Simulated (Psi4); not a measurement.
# C3H7B (SMILES C=CBC) at SVWN5/6-31G(d) (spherical functions)

Aim: the energy change on altering one bond length of C3H7B at SVWN5/6-31G* (spherical functions), from 2 runs. 

Program for the calculation: Psi4 1.11.

1 further run of the same task is left out (set aside as unsound or not needed).

## (1) Starting point

C3H7B has 11 atoms, charge 0, and is taken as a singlet. As SMILES, `C=CBC`. The shape is that of a PBE0-D4/def2-TZVP optimisation. This is one conformer, not always the lowest.

Bond lengths: C1–C2 1.337 Å, C2–B3 1.544 Å, B3–C4 1.560 Å, C1–H5 1.087 Å, C1–H6 1.087 Å, C2–H7 1.091 Å, B3–H8 1.203 Å, C4–H9 1.098 Å, C4–H10 1.090 Å, C4–H11 1.098 Å. Some angles: C1–C2–B3 121.1°, C2–B3–C4 121.9°, C1–C2–H7 117.6°, B3–C2–H7 121.2°, C2–C1–H5 123.0°, C2–C1–H6 120.6°, C2–B3–H8 116.7°, C4–B3–H8 121.5°, B3–C4–H9 109.7°, B3–C4–H10 115.5°.

## (2) The energy at SVWN5/6-31G(d) (spherical functions)

The input, run.py:

```python
import psi4

psi4.set_memory(2200000000)
psi4.set_num_threads(1)
psi4.core.set_output_file('output.dat', False)

mol = psi4.geometry("""
C     -3.42267196     0.74984333     1.83322331
C     -1.78163379    -0.23564885     0.18443727
B      1.05219951     0.45277838     0.28081330
C      2.99899536    -0.69711997    -1.61193638
H     -5.42672651     0.29933262     1.82320777
H     -2.78885781     2.06490374     3.27735202
H     -2.51541444    -1.54730775    -1.22548739
H      1.69036002     1.92298530     1.89312763
H      2.41866047    -0.27268748    -3.55816532
H      4.94749197    -0.07691185    -1.36476021
H      2.95118529    -2.76807083    -1.49326158
units bohr
symmetry c1
""")

options = {'basis': '6-31G*', 'puream': True, 'e_convergence': 1e-09, 'd_convergence': 1e-08, 'scf_type': 'pk', 'dft_radial_points': 99, 'dft_spherical_points': 590}
psi4.set_options(options)

e_tot, wfn = psi4.energy("scf", dft_functional={"name": "SVWN5", "x_functionals": {"LDA_X": {}}, "c_functionals": {"LDA_C_VWN": {}}}, molecule=mol, return_wfn=True)
psi4.oeprop(wfn, "WIBERG_LOWDIN_INDICES", "DIPOLE", "MAYER_INDICES", title="SCF")
print(f'total energy {e_tot:.8f} hartree = {e_tot * 27.211386:.5f} eV')
```

Run with:

```console
$ python run.py
```

output.dat (excerpt; [...] marks lines left out):

```text
[...]
  Running in c1 symmetry.
[...]
  Nuclear repulsion =   98.722250636863905
[...]
  Multiplicity = 1
[...]
  Nalpha       = 15
  Nbeta        = 15
[...]
    Number of basis functions: 70
[...]
   @RKS iter   1:  -141.39446358488240   -1.39304e-01   1.36326e-02 DIIS/ADIIS
[...]
   @RKS iter  12:  -141.90941952158437   -6.82121e-13   2.49662e-09 DIIS
[...]
    Orbital Energies [Eh]
    ---------------------
    Doubly Occupied:
       1A     -9.787043     2A     -9.759249     3A     -9.738355
       4A     -6.393138     5A     -0.685352     6A     -0.617998
       7A     -0.512902     8A     -0.434340     9A     -0.382706
      10A     -0.362700    11A     -0.347664    12A     -0.327448
      13A     -0.269582    14A     -0.257649    15A     -0.257051
[...]
  @RKS Final Energy:  -141.90941952158437
   => Energetics <=
    Nuclear Repulsion Energy =             98.7222506368639046
    One-Electron Energy =                -386.3024694293058019
    Two-Electron Energy =                 167.1339932259105581
    DFT Exchange-Correlation Energy =     -21.4631939550530504
    Empirical Dispersion Energy =           0.0000000000000000
    VV10 Nonlocal Energy =                  0.0000000000000000
    Total Energy =                       -141.9094195215843683
[...]
 Multipole Moments:
 ------------------------------------------------------------------------------------
     Multipole            Electronic (a.u.)      Nuclear  (a.u.)        Total (a.u.)
 ------------------------------------------------------------------------------------
 L = 1.  Multiply by 2.5417464519 to convert [e a0] to [Debye]
 Dipole X            :         -1.1356986            0.8485777           -0.2871209
 Dipole Y            :          0.3877790           -0.5481407           -0.1603617
 Dipole Z            :          0.7488598           -0.8643149           -0.1154552
 Magnitude           :                                                    0.3485458
[...]
```

The script printed:

```text
total energy -141.90941952 hartree = -3861.55199 eV
```

Run time: 14 s. Hardware: 1 thread of Intel Xeon Platinum 8259CL at 2.50GHz (Skylake/Cascade Lake), shared host; peak memory 0.56 GiB.

## (3) The distorted shape: energy and gradient at SVWN5/6-31G(d) (spherical functions)

The input, job.py:

```python
import psi4

psi4.set_memory('2200 MB')
psi4.set_num_threads(1)
psi4.core.set_output_file('run.log', False)

mol = psi4.geometry("""
C     -3.33563117     0.68618601     2.12512364
C     -1.69459300    -0.29930616     0.47633760
B      1.13924029     0.38912107     0.57271363
C      3.08603615    -0.76077728    -1.32003606
H     -5.33968573     0.23567530     2.11510809
H     -2.70181703     2.00124642     3.56925234
H     -2.42837366    -1.61096507    -0.93358707
H      1.77740080     1.85932799     2.18502796
H      2.41866047    -0.27268748    -3.55816532
H      5.03453275    -0.14056917    -1.07285988
H      3.03822607    -2.83172814    -1.20136126
units bohr
symmetry c1
""")

psi4.set_options({
    'basis': '6-31G*',
    'reference': 'rks',
    'puream': True,
    'e_convergence': 1e-09,
    'd_convergence': 1e-08,
    'scf_type': 'pk',
    'dft_radial_points': 99,
    'dft_spherical_points': 590,
})

energy_value, wavefunction = psi4.gradient("scf", dft_functional={"name": "SVWN5", "x_functionals": {"LDA_X": {}}, "c_functionals": {"LDA_C_VWN": {}}}, return_wfn=True)
print('gradient / Eh bohr^-1')
print(energy_value.np.round(6))
print(f'energy = {wavefunction.energy():.10f} Eh')
for k, v in sorted(psi4.core.scalar_variables().items()):
    print(f'{k:45s} {v:18.10f}')
```

Run with:

```console
$ python job.py
```

run.log (excerpt; [...] marks lines left out):

```text
[...]
  Running in c1 symmetry.
[...]
  Nuclear repulsion =   98.188331212326673
[...]
  Multiplicity = 1
[...]
  Nalpha       = 15
  Nbeta        = 15
[...]
    Number of basis functions: 70
[...]
   @RKS iter   1:  -141.38393452609205   -1.75495e-01   1.35339e-02 DIIS/ADIIS
[...]
   @RKS iter  12:  -141.89961668821155   -3.52429e-12   7.75396e-09 DIIS
[...]
    Orbital Energies [Eh]
    ---------------------
    Doubly Occupied:
       1A     -9.786626     2A     -9.759005     3A     -9.754158
       4A     -6.393545     5A     -0.684965     6A     -0.609183
       7A     -0.512189     8A     -0.433884     9A     -0.382558
      10A     -0.361742    11A     -0.336545    12A     -0.325383
      13A     -0.270143    14A     -0.257803    15A     -0.255956
[...]
  @RKS Final Energy:  -141.89961668821155
   => Energetics <=
    Nuclear Repulsion Energy =             98.1883312123266734
    One-Electron Energy =                -385.2684368811516151
    Two-Electron Energy =                 166.5932759127838381
    DFT Exchange-Correlation Energy =     -21.4127869321704196
    Empirical Dispersion Energy =           0.0000000000000000
    VV10 Nonlocal Energy =                  0.0000000000000000
    Total Energy =                       -141.8996166882115517
[...]
  -Total Gradient:
     Atom            X                  Y                   Z
    ------   -----------------  -----------------  -----------------
       1        0.000542399018     0.000185579468    -0.000149354277
       2       -0.012869728062    -0.001765680737     0.000476182161
       3        0.003988643649     0.004259877140     0.008471261814
       4        0.023620459198    -0.017204949979     0.047723788107
       5        0.009305906149     0.001595434215    -0.000399082673
       6       -0.003177255123    -0.006023380659    -0.006449261816
       7        0.002969676625     0.005781041795     0.006458065071
       8       -0.001621201610    -0.003696090920    -0.004409785029
       9       -0.016502063271     0.012588141764    -0.055969435952
      10       -0.007405240441    -0.003302661864     0.001626414455
      11        0.001147666501     0.007581862719     0.002622348050
[...]
```

The script printed:

```text
gradient / Eh bohr^-1
[[ 0.000542  0.000186 -0.000149]
 [-0.01287  -0.001766  0.000476]
 [ 0.003989  0.00426   0.008471]
 [ 0.02362  -0.017205  0.047724]
 [ 0.009306  0.001595 -0.000399]
 [-0.003177 -0.006023 -0.006449]
 [ 0.00297   0.005781  0.006458]
 [-0.001621 -0.003696 -0.00441 ]
 [-0.016502  0.012588 -0.055969]
 [-0.007405 -0.003303  0.001626]
 [ 0.001148  0.007582  0.002622]]
energy = -141.8996166882 Eh
CURRENT ENERGY                                   -141.8996166882
CURRENT REFERENCE ENERGY                         -141.8996166882
DD SOLVATION ENERGY                                 0.0000000000
DFT FUNCTIONAL TOTAL ENERGY                      -141.8996166882
DFT TOTAL ENERGY                                 -141.8996166882
DFT VV10 ENERGY                                     0.0000000000
DFT XC ENERGY                                     -21.4127869322
GRID ELECTRONS ALPHA                               14.9999988645
GRID ELECTRONS BETA                                14.9999988645
GRID ELECTRONS TOTAL                               29.9999977290
NUCLEAR REPULSION ENERGY                           98.1883312123
ONE-ELECTRON ENERGY                              -385.2684368812
PCM POLARIZATION ENERGY                             0.0000000000
PE ENERGY                                           0.0000000000
SCF ITERATION ENERGY                             -141.8996166882
SCF ITERATIONS                                     12.0000000000
SCF TOTAL ENERGY                                 -141.8996166882
TWO-ELECTRON ENERGY                               166.5932759128
XC GRID RADIAL POINTS                              99.0000000000
XC GRID SPHERICAL POINTS                          590.0000000000
XC GRID TOTAL POINTS                           605084.0000000000
```

It took 18 s on 1 thread of Intel Xeon Platinum 8259CL at 2.50GHz (Skylake/Cascade Lake), shared host; peak memory 0.56 GiB.

## (4) Outcome

Level: SVWN5/6-31G* (spherical functions).

| quantity | value |
| --- | --- |
| first shape: total energy | -141.90942 Eh |
| first shape: dipole moment | 0.89 D |
| first shape: HOMO energy | -6.99 eV |
| first shape: LUMO energy | -2.44 eV |
| first shape: HOMO–LUMO gap | 4.55 eV |
| distorted shape: total energy | -141.89962 Eh |
| distorted shape: dipole moment | 0.84 D |
| distorted shape: HOMO energy | -6.96 eV |
| distorted shape: LUMO energy | -2.46 eV |
| distorted shape: HOMO–LUMO gap | 4.51 eV |
| distorted shape: largest force on an atom | 3.070 eV/Å |
| energy change with the C4–H9 bond stretched from 1.098 to 1.263 Å | 0.267 eV |

In words: With the C4–H9 bond stretched from 1.098 to 1.263 Å the energy rises by 0.27 eV (25.7 kJ/mol). The first shape isn't relaxed at this level, so the change isn't measured from a minimum.
